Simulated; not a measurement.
# Sc4Te: a trial structure relaxed

Aim: relax a trial structure of Sc4Te and see where it ends.

Program: an electronic-structure code. Level of theory: DFT PBE, scalar-relativistic, plane waves, PAW. These are calculated values, not measurements.

2 further runs of the same task are left out: 1 that didn't finish, 1 set aside as unsound or not needed.

### 1 The structure to begin with

The structure is cubic, space group P-43m (No. 215). The conventional cell has a = 4.909 Å, b = 4.909 Å, c = 4.909 Å, α = 90.00°, β = 90.00°, γ = 90.00°. Sc (site symmetry 3m) is surrounded by 1 Te at 2.13 Å. Te (site symmetry -43m) has 4 Sc at 2.13 Å as nearest neighbours.

Structure file:

```cif
data_structure
_symmetry_space_group_name_H-M 'P 1'
_symmetry_Int_Tables_number 1
_cell_length_a 4.9091
_cell_length_b 4.9091
_cell_length_c 4.9091
_cell_angle_alpha 90.000
_cell_angle_beta 90.000
_cell_angle_gamma 90.000
_cell_volume 118.31
loop_
_atom_site_label
_atom_site_type_symbol
_atom_site_fract_x
_atom_site_fract_y
_atom_site_fract_z
_atom_site_occupancy
Sc1 Sc 0.25000 0.25000 0.25000 1
Sc2 Sc 0.75000 0.75000 0.25000 1
Sc3 Sc 0.25000 0.75000 0.75000 1
Sc4 Sc 0.75000 0.25000 0.75000 1
Te1 Te 0.00000 0.00000 0.00000 1
```

Recipe of the guess: species swapped into a database cell of SnI4 (P-43m, No. 215), with Te on the Sn sites and Sc on the I sites. Lengths come from tabulated atomic sizes and are only a guess.

### 2 Probe: one point on a coarse mesh

input.yaml

```yaml
crystal:
  lattice:
    - [4.9091156, 0.0, 0.0]
    - [0.0, 4.9091156, 0.0]
    - [0.0, 0.0, 4.9091156]
  atoms:
    - { symbol: Sc, position: [0.25, 0.25, 0.25] }
    - { symbol: Sc, position: [0.75, 0.75, 0.25] }
    - { symbol: Sc, position: [0.25, 0.75, 0.75] }
    - { symbol: Sc, position: [0.75, 0.25, 0.75] }
    - { symbol: Te, position: [0.0, 0.0, 0.0] }
basis:
  ecutwfc: 420
kpoints:
  mp_grid: { grid: [4, 4, 4] }
hamiltonian:
  xc: pbe
scf:
  occupations: { method: gaussian, width: 0.1 }
  lower_state_search: "off"
output:
  forces: true
  stress: true
  eigenvalues: true
```

Launch:

```bash
dft run input.yaml --threads 1 --pin off --max-ram 2560MiB --backend cpu --events-out ev --progress --plain --runs-dir out
```

Standard output, cut to the lines that bear on the results:

```text
Warning: RAYON_NUM_THREADS=1 ignored (pool sized by the plan → 1); use --threads N
[...]
Pseudopotentials: kind: paw
Pseudopotential: Sc, paw, valence charge 11, recommended cutoff 420 eV (normal), Sc.paw
Pseudopotential: Te, paw, valence charge 16, recommended cutoff 420 eV (normal), Te.paw
Functional definition: PBE
[...]
Crystal: 5 atoms, lattice volume = 118.307 Å³
Basis set: ecut = 420 eV, 2325 PW (Γ), exchange–correlation on 72×72×72 points (8 copies of the dense FFT grid, shifted against one another)
Bands: 36, of which v1, the nominal top of the filled ones, is band 30 counted from 1 (29 counted from 0)
Symmetry: 24 space group operations
Space group: P-43m (ITA 215), of the structure as read, at distance tolerance 4.9e-5 Å
[...]
SCF converged after 7 iterations
Free energy (F): -15511.449668 eV
[...]
E sigma→0 (E₀):  -15511.424631 eV
Entropy (-TS):   -0.050074 eV (-10.015 meV/atom)
Fermi energy:    10.706469 eV
[...]
--- Forces (eV/Å), atoms counted from 1 ---
  atom   1  Sc     7.14327228     7.14327228     7.14327228
  atom   2  Sc    -7.14327228    -7.14327228     7.14327228
  atom   3  Sc     7.14327228    -7.14327228    -7.14327228
  atom   4  Sc    -7.14327228     7.14327228    -7.14327228
  atom   5  Te     0.00000000    -0.00000000    -0.00000000
[...]
--- Stress (GPa, compression-positive) ---
       44.983047       0.000000       0.000000
        0.000000      44.983047       0.000000
       -0.000000       0.000000      44.983047
  P = ⅓ Tr σ = 44.9830 GPa (449.830 kbar)
--- Band table (eV; the first three rows and the last of 10) ---
[...]
```

It took 3.3 s on 1 thread of Arm Neoverse V2, shared host; peak memory 0.33 GiB.

The probe gives pressure 45.0 GPa, largest force 12.37 eV/Å, gap on this mesh none (metal). A cheap, loose relaxation comes first.

[end of part 1 of 3]
